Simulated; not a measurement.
**AlInGaBSb4: random occupations of a lattice**

Aim: for AlInGaBSb4, place the elements on a lattice in several ways and compare the relaxed cells.

Program: an electronic-structure code. Level of theory: DFT PBEsol, scalar-relativistic, plane waves, PAW. These are calculated values, not measurements.

1 further run of the same task is left out (it didn't finish). Runs told in other sessions of the task aren't counted.

### Step 1. The system as given

The cell holds 16 atoms (Al2B2Ga2In2Sb8): a = 8.369 Å, b = 8.369 Å, c = 8.369 Å, α = 60.00°, β = 60.00°, γ = 60.00°.

The sites of an ideal zinc blende lattice, at a guessed lattice constant, take 2 Al, 2 Ga, 2 B, 2 In; 8 Sb (sublattices apart by semicolons), with a shake of 0.02 Å. Warren-Cowley parameters of the first shell (negative: unlike neighbours preferred): Al-B +0.00, Al-Ga +0.00, Al-In -0.33, B-Ga -0.33, B-In +0.00, Ga-In +0.00. In a cell this small the draw can fall short of the order aimed at.

Coordinates:

```
CELL_PARAMETERS angstrom
-5.91784 5.91784 0.00000
-5.91784 0.00000 5.91784
0.00000 5.91784 5.91784
ATOMIC_POSITIONS crystal
B 0.00178 0.49608 0.00111
B 0.00083 0.00244 0.49643
Al 0.00270 0.00152 0.99641
Al 0.49695 0.00198 0.50158
Ga 0.50382 0.00454 0.99717
Ga 0.50126 0.50055 0.50171
In 0.49913 0.50064 0.00020
In 0.00227 0.49955 0.50228
Sb 0.87456 0.87388 0.37467
Sb 0.37091 0.87684 0.37925
Sb 0.87172 0.37357 0.37829
Sb 0.87386 0.87515 0.87856
Sb 0.37557 0.37416 0.37521
Sb 0.37379 0.87945 0.87926
Sb 0.87544 0.37580 0.87126
Sb 0.37360 0.37446 0.87959
```

### Step 2. Relaxing on a coarse mesh

A cheap relaxation: coarse mesh, no symmetry, loose thresholds.

Input file input.yaml:

```yaml
crystal:
  lattice:
    - [-5.91784026, 5.91784026, 0.0]
    - [-5.91784026, 0.0, 5.91784026]
    - [0.0, 5.91784026, 5.91784026]
  atoms:
    - { symbol: B, position: [0.0017781618, 0.4960840125, 0.0011127511] }
    - { symbol: B, position: [0.0008342941, 0.0024420398, 0.4964315264] }
    - { symbol: Al, position: [0.0027007463, 0.0015154107, 0.9964082279] }
    - { symbol: Al, position: [0.496950839, 0.0019842442, 0.5015767737] }
    - { symbol: Ga, position: [0.5038173288, 0.0045443865, 0.9971738353] }
    - { symbol: Ga, position: [0.5012569607, 0.5005510542, 0.5017105877] }
    - { symbol: In, position: [0.499126672, 0.5006358216, 0.0002048267] }
    - { symbol: In, position: [0.0022678338, 0.4995482654, 0.5022803208] }
    - { symbol: Sb, position: [0.8745637658, 0.8738778824, 0.3746674583] }
    - { symbol: Sb, position: [0.3709080155, 0.8768448831, 0.3792475502] }
    - { symbol: Sb, position: [0.8717202806, 0.3735693611, 0.3782949785] }
    - { symbol: Sb, position: [0.8738640282, 0.8751540419, 0.8785584081] }
    - { symbol: Sb, position: [0.375569191, 0.374161266, 0.3752131586] }
    - { symbol: Sb, position: [0.3737863823, 0.8794511383, 0.8792620084] }
    - { symbol: Sb, position: [0.8754391956, 0.3758016636, 0.8712628911] }
    - { symbol: Sb, position: [0.3735955745, 0.3744597134, 0.8795942239] }
  symmetry: { detect: false }
basis:
  ecutwfc: 420
kpoints:
  mp_grid: { grid: [2, 2, 2], shift: [0.5, 0.5, 0.5] }
hamiltonian:
  xc: pbesol
scf:
  occupations: { method: gaussian, width: 0.1 }
  lower_state_search: "off"
output:
  forces: true
  stress: true
  eigenvalues: true
relax:
  adjacent_minimum: "off"
  f_tol: 0.04
  max_steps: 50
  cell: { stress_tol: 0.3 }
```

On the command line:

```bash
$ dft run input.yaml --threads 4 --pin off --max-ram 9216MiB --backend cpu --events-out ev --progress --plain --runs-dir out
```

The log of the run (excerpt; [...] marks lines left out):

```text
Warning: RAYON_NUM_THREADS=4 ignored (pool sized by the plan → 4); use --threads N
[...]
Pseudopotentials: kind: paw
Pseudopotential: B, paw, valence charge 3, recommended cutoff 420 eV (normal), B.paw
Pseudopotential: Al, paw, valence charge 3, recommended cutoff 420 eV (normal), Al.paw
Pseudopotential: Ga, paw, valence charge 13, recommended cutoff 420 eV (normal), Ga.paw
Pseudopotential: In, paw, valence charge 13, recommended cutoff 420 eV (normal), In.paw
Pseudopotential: Sb, paw, valence charge 15, recommended cutoff 420 eV (normal), Sb.paw
Functional definition: PBEsol
[...]
Crystal: 16 atoms, lattice volume = 414.495 Å³
[...]
relax step   4: F+E_penalty+E_count = -71153.67174780 eV  Δ(F+E_penalty+E_count) = -7.183e-2 eV  max|allowed force component| = 9.229e-2 eV/Å  Δτ_max = 0.0534 Å  P = +0.067 GPa  Ω = 436.065 Å³  energy of the carried Pulay correction = -5.790e-3 eV  (6 SCF iters, dr2 threshold 1.60e-6 eV, accepted)
[...]
relax step   5: F+E_penalty+E_count = -71153.67750277 eV  Δ(F+E_penalty+E_count) = -5.755e-3 eV  max|allowed force component| = 5.183e-2 eV/Å  Δτ_max = 0.0258 Å  P = +0.043 GPa  Ω = 436.332 Å³  energy of the carried Pulay correction = -5.860e-3 eV  (6 SCF iters, dr2 threshold 5.32e-7 eV, accepted)
[...]
SCF iter   1: F=—  HF=-71153.679686 eV  |F-HF|=—  |Δ(HF+E_count)|=         —  Δρ=6.54e-4  dr2=1.92e-3  ethr=1.22e-6  ⟨swp⟩=3.0  Hψ=2124  notcnv=0
[...]
```

### Step 3. More of the same log: elements placed on the zinc blende lattice at random

Output, continued:

```text
SCF iter   2: F=—  HF=-71153.679436 eV  |F-HF|=—  |Δ(HF+E_count)|=   2.51e-4  Δρ=2.17e-4  dr2=3.30e-4  ethr=1.05e-6  ⟨swp⟩=2.0  Hψ=647  notcnv=0
SCF iter   3: F=—  HF=-71153.679359 eV  |F-HF|=—  |Δ(HF+E_count)|=   7.73e-5  Δρ=1.20e-4  dr2=1.27e-4  ethr=1.79e-7  ⟨swp⟩=2.0  Hψ=813  notcnv=0
SCF iter   4: F=—  HF=-71153.679502 eV  |F-HF|=—  |Δ(HF+E_count)|=   1.44e-4  Δρ=3.54e-5  dr2=9.45e-6  ethr=6.91e-8  ⟨swp⟩=2.0  Hψ=752  notcnv=0
SCF iter   5: F=—  HF=-71153.679499 eV  |F-HF|=—  |Δ(HF+E_count)|=   2.92e-6  Δρ=7.93e-6  dr2=8.17e-7  ethr=5.14e-9  ⟨swp⟩=2.0  Hψ=733  notcnv=0
SCF iter   6: F=-71153.679499 eV  HF=-71153.679499 eV  |F-HF|=2.78e-8  |Δ(HF+E_count)|=   1.66e-7  Δρ=2.28e-6  dr2=3.83e-8  ethr=9.13e-11  ⟨swp⟩=7.0  Hψ=1955  notcnv=0
SCF 6 converged in 6 iterations: F = -71153.679499 eV  dr2 = 3.83e-8
relax step   6: F+E_penalty+E_count = -71153.67949899 eV  Δ(F+E_penalty+E_count) = -1.996e-3 eV  max|allowed force component| = 2.802e-2 eV/Å  Δτ_max = 0.0156 Å  P = +0.003 GPa  Ω = 436.648 Å³  energy of the carried Pulay correction = -5.943e-3 eV  (6 SCF iters, dr2 threshold 1.68e-7 eV, accepted)
Initial wavefunctions: pseudopotential atomic-orbital guess (no wavefunctions were taken with the density)
iter 1 solved again at ethr=6.38e-7 eV; its pass at ethr=3.10e-3 eV (dr2=1.17e-3 eV) is discarded
SCF iter   1: F=—  HF=-71153.683245 eV  |F-HF|=—  |Δ(HF+E_count)|=         —  Δρ=2.74e-4  dr2=9.64e-6  ethr=6.38e-7  ⟨swp⟩=3.0  Hψ=2936  notcnv=0
preconditioner: auto → LDOS  [insulator: Δε(μ)=0.120 eV  Ē_g=11.434 eV  σ=0.100 eV  W_gap=0.60  n_scr=112 (ndim 8)  ℏωp=18.1 eV  f_vac=0.029  D(μ)=3.97/eV (n_scr^D=14)  ε∞_Penn≈3.5  β→1.0]
SCF iter   2: F=—  HF=-71153.685826 eV  |F-HF|=—  |Δ(HF+E_count)|=   2.58e-3  Δρ=2.31e-5  dr2=2.19e-6  ethr=5.24e-9  ⟨swp⟩=3.0  Hψ=902  notcnv=0
SCF iter   3: F=—  HF=-71153.685825 eV  |F-HF|=—  |Δ(HF+E_count)|=   1.40e-6  Δρ=1.56e-5  dr2=1.19e-6  ethr=1.19e-9  ⟨swp⟩=2.0  Hψ=653  notcnv=0
SCF iter   4: F=—  HF=-71153.685825 eV  |F-HF|=—  |Δ(HF+E_count)|=   3.38e-7  Δρ=5.26e-6  dr2=1.15e-7  ethr=6.45e-10  ⟨swp⟩=2.0  Hψ=651  notcnv=0
SCF iter   5: F=—  HF=-71153.685825 eV  |F-HF|=—  |Δ(HF+E_count)|=   1.41e-8  Δρ=1.17e-6  dr2=1.10e-8  ethr=6.23e-11  ⟨swp⟩=2.0  Hψ=652  notcnv=0
SCF iter   6: F=-71153.685825 eV  HF=-71153.685825 eV  |F-HF|=5.24e-10  |Δ(HF+E_count)|=   1.34e-9  Δρ=2.98e-7  dr2=5.42e-10  ethr=3.13e-12  ⟨swp⟩=7.5  Hψ=1688  notcnv=0
SCF 7 converged in 6 iterations: F = -71153.685825 eV  dr2 = 5.42e-10
relax step   7: F+E_penalty+E_count = -71153.68582505 eV  Δ(F+E_penalty+E_count) = -6.326e-3 eV  max|allowed force component| = 2.813e-2 eV/Å  Δτ_max = 0.0000 Å  P = +0.004 GPa  Ω = 436.648 Å³  stress off target by 2.83e-2 GPa  SCF on the basis re-selected at this cell (its energy is not comparable with the rows above)  (6 SCF iters)
basis re-selected at this cell: Δ(F+E_penalty+E_count) = -6.326e-3 eV, ΔP = +0.001 GPa vs the last step (what re-selecting the basis moved, of the pressure what is left beyond the Pulay correction that the steps carried, after the strain that the cell walked since its last selection, with what the two solves' SCF thresholds leave and, on support functions, any second-order correction that the steps lacked; it is no measure of the basis error at this ecutwfc). This SCF's stress stands 2.83e-2 GPa from its target on what of the cell is left free (relax.cell.stress_tol is 3.00e-1 GPa) and its largest allowed force component is 2.81e-2 eV/Å (relax.f_tol is 4.00e-2 eV/Å): within both
SCF converged after 6 iterations
Free energy (F): -71153.685825 eV
Harris-Foulkes:  -71153.685825 eV  (|F-HF|=5.24e-10)
Internal energy: -71153.665997 eV  (E = F + TS)
E sigma→0 (E₀):  -71153.675911 eV
Entropy (-TS):   -0.019828 eV (-1.239 meV/atom)
Fermi energy:    7.653521 eV
--- Per-component energies (eV) ---
  E_band       = -1784.929874
  E_kinetic    = 2511.629823
  E_local      = -21929.512016  (includes V_loc(G=0)·N_el)
  E_nonlocal   = 4553.860066
  E_hartree    = 9853.240511
  E_xc         = -1801.082803
  E_vxc        = -1216.759080  (∫ρ·V_xc dr)
  E_paw        = -49133.729849  (= ΣΔE_a)
  E_vpaw       = -5410.630714  (= ΣTr[D̂ρ^β])
  E_aug_tail   = -0.000203  (compensation charges beyond the density's cutoff)
  E_ewald      = -15212.991844
  E_core_change = 4.920317  (= ΣΔE_core)
  E_smearing   = -0.019828  (= −TS)
  E_closure    = 0.000000  (closes the sum)
  Σ components = -71153.685825   (vs F -71153.685825, Δ=0.00e0)
--- Forces (eV/Å), atoms counted from 1 ---
  atom   1  B      0.00362561     0.01103780     0.01108709
  atom   2  B      0.01084100     0.01517423    -0.00203927
  atom   3  Al     0.02184215     0.00948435    -0.00810095
  atom   4  Al     0.01917366     0.00477777    -0.00878112
  atom   5  Ga     0.00315640    -0.00625381     0.00333190
  atom   6  Ga    -0.00526696     0.01547564     0.01092531
  atom   7  In     0.01991606    -0.00585482     0.01466879
  atom   8  In     0.02335211    -0.02201107     0.02394024
  atom   9  Sb    -0.00812481     0.00095899    -0.00156834
  atom  10  Sb    -0.01320757    -0.00573852    -0.00558130
  atom  11  Sb    -0.00313495    -0.01197851    -0.00547429
  atom  12  Sb    -0.00482191    -0.00501750     0.00854186
  atom  13  Sb    -0.01920425     0.02050939    -0.00461462
  atom  14  Sb    -0.01322633    -0.00665584    -0.00120162
  atom  15  Sb    -0.02812810     0.00133398    -0.01645578
  atom  16  Sb    -0.00679576    -0.01523900    -0.01867662
  max |Σ_I F_I| component: 3.64e-6 eV/Å
--- Stress (GPa, compression-positive) ---
       -0.010010      -0.009758       0.001460
       -0.009758       0.022204       0.010370
        0.001460       0.010370       0.000899
  P = ⅓ Tr σ = 0.0044 GPa (0.044 kbar)
--- Band table (eV) ---
  k-point 0: bands = ["-21.2528", "-21.2497", "-21.2484", "-21.2409", "-21.2394", "-21.2333", "-21.2330", "-21.2284", "-21.2279", "-21.2184", "-21.1040", "-21.1034", "-21.0963", "-21.0840", "-21.0799", "-21.0746", "-21.0638", "-21.0498", "-21.0461", "-21.0345", "-21.0290", "-21.0273", "-21.0177", "-21.0118", "-20.9955", "-20.9946", "-20.9873", "-20.9826", "-20.9792", "-20.9692", "-20.7435", "-20.7374", "-20.7335", "-20.7294", "-20.7195", "-20.7058", "-20.7001", "-20.6959", "-20.6920", "-20.6855", "-7.2742", "-7.2561", "-7.2518", "-7.2352", "-7.2190", "-7.2130", "-7.2122", "-7.2013", "-7.1901", "-7.1801", "-6.9189", "-6.8933", "-6.8597", "-6.8540", "-6.8408", "-6.8196", "-6.7832", "-6.7737", "-6.7544", "-6.7442", "-3.8256", "-2.5144", "-2.4544", "-2.1648", "-2.0513", "-1.5878", "-1.5507", "-1.5309", "1.0305", "1.0483", "1.2847", "1.8313", "1.8663", "2.0656", "2.2042", "4.4422", "4.5179", "4.6327", "4.7442", "4.8146", "5.2151", "5.4108", "5.5140", "5.6963", "6.0805", "6.1956", "6.3147", "6.3675", "6.4527", "6.7775", "7.4361", "7.5935", "7.7133", "8.2716", "8.5733", "8.6870", "9.2853", "9.4012", "9.5009", "9.5496", "9.7156", "9.8168", "10.0372", "10.6165", "10.6940", "10.8583", "11.0065", "11.2827", "11.4249", "11.5725", "11.6212"]
  k-point 1: bands = ["-21.2526", "-21.2497", "-21.2483", "-21.2410", "-21.2389", "-21.2334", "-21.2330", "-21.2286", "-21.2281", "-21.2184", "-21.1039", "-21.1035", "-21.0963", "-21.0840", "-21.0798", "-21.0747", "-21.0639", "-21.0498", "-21.0461", "-21.0345", "-21.0290", "-21.0273", "-21.0177", "-21.0118", "-20.9954", "-20.9948", "-20.9871", "-20.9823", "-20.9797", "-20.9692", "-20.7434", "-20.7373", "-20.7336", "-20.7294", "-20.7195", "-20.7053", "-20.7005", "-20.6959", "-20.6921", "-20.6855", "-7.2727", "-7.2589", "-7.2443", "-7.2378", "-7.2212", "-7.2135", "-7.2121", "-7.2016", "-7.1904", "-7.1803", "-6.9045", "-6.8915", "-6.8578", "-6.8565", "-6.8507", "-6.8234", "-6.7817", "-6.7730", "-6.7572", "-6.7467", "-3.4023", "-3.1370", "-2.3543", "-2.2968", "-2.1987", "-1.7043", "-1.5299", "-1.4809", "1.1325", "1.2060", "1.6263", "2.2518", "2.3173", "2.6002", "3.3796", "3.6871", "4.0450", "4.2013", "4.5705", "4.6485", "4.7422", "4.8096", "4.9857", "5.3200", "5.5565", "5.6428", "5.7759", "6.0595", "6.1812", "6.6371", "6.6956", "7.0127", "8.6265", "8.8203", "9.4752", "9.6241", "9.7622", "9.9637", "10.1409", "10.2227", "10.4078", "10.5901", "10.8045", "10.9045", "11.1492", "11.3552", "11.4539", "11.6792", "11.7596", "11.9190", "12.2134"]
  k-point 2: bands = ["-21.2526", "-21.2497", "-21.2483", "-21.2410", "-21.2389", "-21.2334", "-21.2330", "-21.2286", "-21.2281", "-21.2184", "-21.1039", "-21.1034", "-21.0964", "-21.0840", "-21.0798", "-21.0747", "-21.0639", "-21.0498", "-21.0461", "-21.0345", "-21.0290", "-21.0273", "-21.0177", "-21.0118", "-20.9954", "-20.9948", "-20.9871", "-20.9823", "-20.9797", "-20.9692", "-20.7434", "-20.7373", "-20.7336", "-20.7294", "-20.7195", "-20.7053", "-20.7005", "-20.6959", "-20.6922", "-20.6855", "-7.2726", "-7.2591", "-7.2443", "-7.2378", "-7.2211", "-7.2136", "-7.2121", "-7.2016", "-7.1904", "-7.1803", "-6.9187", "-6.8941", "-6.8590", "-6.8542", "-6.8408", "-6.8195", "-6.7830", "-6.7738", "-6.7544", "-6.7443", "-3.4223", "-3.1402", "-2.3617", "-2.2764", "-2.1765", "-1.7096", "-1.5072", "-1.4822", "1.1648", "1.1831", "1.5987", "2.2107", "2.3743", "2.6081", "3.2616", "3.6599", "4.0369", "4.1735", "4.5441", "4.6174", "4.6860", "4.7811", "4.9970", "5.3373", "5.6282", "5.7310", "5.8024", "5.9749", "6.2206", "6.6703", "6.6877", "7.2473", "8.7445", "8.9458", "9.4448", "9.6133", "9.7806", "10.1128", "10.1681", "10.2251", "10.4793", "10.5199", "10.8104", "10.8415", "11.1147", "11.3324", "11.3742", "11.5947", "11.6500", "11.8969", "12.2006"]
  k-point 3: bands = ["-21.2528", "-21.2497", "-21.2483", "-21.2409", "-21.2394", "-21.2333", "-21.2329", "-21.2284", "-21.2279", "-21.2183", "-21.1041", "-21.1035", "-21.0964", "-21.0840", "-21.0799", "-21.0746", "-21.0638", "-21.0498", "-21.0461", "-21.0345", "-21.0290", "-21.0273", "-21.0177", "-21.0118", "-20.9955", "-20.9946", "-20.9873", "-20.9825", "-20.9792", "-20.9691", "-20.7435", "-20.7374", "-20.7335", "-20.7294", "-20.7195", "-20.7058", "-20.7001", "-20.6960", "-20.6920", "-20.6855", "-7.2741", "-7.2558", "-7.2519", "-7.2351", "-7.2190", "-7.2130", "-7.2123", "-7.2013", "-7.1900", "-7.1801", "-6.9046", "-6.8913", "-6.8580", "-6.8563", "-6.8505", "-6.8235", "-6.7816", "-6.7731", "-6.7573", "-6.7466", "-3.4960", "-2.9251", "-2.5167", "-2.3148", "-2.1760", "-1.7018", "-1.5225", "-1.4600", "1.0860", "1.4339", "1.5340", "2.3290", "2.3665", "2.4772", "3.2547", "3.9083", "3.9424", "4.0423", "4.4778", "4.6088", "4.7957", "4.9578", "4.9932", "5.0741", "5.2020", "5.7346", "5.9611", "6.0880", "6.2867", "6.6470", "6.7761", "7.1755", "8.3086", "9.3469", "9.6236", "9.6817", "9.8546", "9.9446", "10.1878", "10.3032", "10.3738", "10.7166", "10.8427", "10.9176", "11.1365", "11.2701", "11.4777", "11.5367", "11.7641", "11.9385", "12.0819"]
--- Relaxed structure (6 steps of the walk, 6 accepted, 1 SCFs on fresh bases) ---
  F+E_penalty+E_count = -71153.68582505 eV   max|allowed force component| = 2.813e-2 eV/Å   (the final SCF, on the basis selected at the relaxed cell)
  cell:  # Å, volume = 436.6477 Å³
    - [-5.958042701452833, 6.023949765061571, -0.05948110483150768]
    - [-5.976103302299922, -0.07754170567859636, 6.028722792847824]
    - [0.03023489498918705, 5.994703555219251, 5.981415982158415]
  atoms:
    - { symbol: B, position: [0.0031884950554144087, 0.5012830423766265, 0.0015973409677231265] }
    - { symbol: B, position: [0.003880101605488434, 0.0026846986990633204, 0.5003840174489136] }
    - { symbol: Al, position: [-0.0008866998120924396, 0.00048694371011936965, 0.9998361799188098] }
    - { symbol: Al, position: [0.5047049836935356, -0.0006255862890497677, 0.49685056491467294] }
    - { symbol: Ga, position: [0.5013520671434428, 0.0011936649572336089, 1.002989160632715] }
    - { symbol: Ga, position: [0.4992933996062125, 0.5049938968966512, 0.5012569540362579] }
    - { symbol: In, position: [0.5067459305164981, 0.49621425233045957, -0.007469967215108592] }
    - { symbol: In, position: [-0.011056408462373657, 0.5059525516271008, 0.49756103650401934] }
    - { symbol: Sb, position: [0.8849495853993515, 0.8985693289861397, 0.3836899969746953] }
    - { symbol: Sb, position: [0.3426943329436659, 0.8850343336794049, 0.3863298733373505] }
    - { symbol: Sb, position: [0.886094694553583, 0.3510227674711709, 0.35354766029837126] }
    - { symbol: Sb, position: [0.8904493575913921, 0.8566112304252199, 0.857314123704361] }
    - { symbol: Sb, position: [0.3784584669302336, 0.36773971975835656, 0.38701095010558656] }
    - { symbol: Sb, position: [0.3723774974165932, 0.8845588231773674, 0.8734258641380821] }
    - { symbol: Sb, position: [0.8989655956820236, 0.3761539445837955, 0.895751136498418] }
    - { symbol: Sb, position: [0.3369678701370302, 0.3787515723103423, 0.882924634435128] }
```

Wall time 32 s (4 threads of Intel Xeon 6975P-C (Granite Rapids), shared host); peak memory 1.3 GiB.

Step by step:

```csv
step,energy from step 1 (eV/cell),largest force component (eV/Å),pressure (GPa),volume (Å³)
1,0.0000,3.1412,5.69,414.50
2,-2.3721,0.9266,1.30,429.95
3,-2.7306,0.3831,-0.94,444.66
4,-2.8024,0.0923,0.07,436.06
5,-2.8082,0.0518,0.04,436.33
6,-2.8102,0.0280,0.00,436.65
7,-2.8165,0.0281,0.00,436.65
```

Step 1 is the start. Step 7 repeats the geometry before on a plane-wave basis chosen anew for that cell, so the energy can jump there without any move; the table keeps such jumps.

| input's cell | before | after | change |
| --- | --- | --- | --- |
| a (Å) | 8.369 | 8.473 | +1.2 % |
| b (Å) | 8.369 | 8.489 | +1.4 % |
| c (Å) | 8.369 | 8.468 | +1.2 % |
| α (°) | 60.00 | 60.49 | +0.49° |
| β (°) | 60.00 | 60.28 | +0.28° |
| γ (°) | 60.00 | 61.08 | +1.08° |
| volume (Å³/atom) | 25.91 | 27.29 | +5.3 % |

Largest move: Sb15, 0.35 Å, apart from the change of the cell.

[end of part 1 of 3]
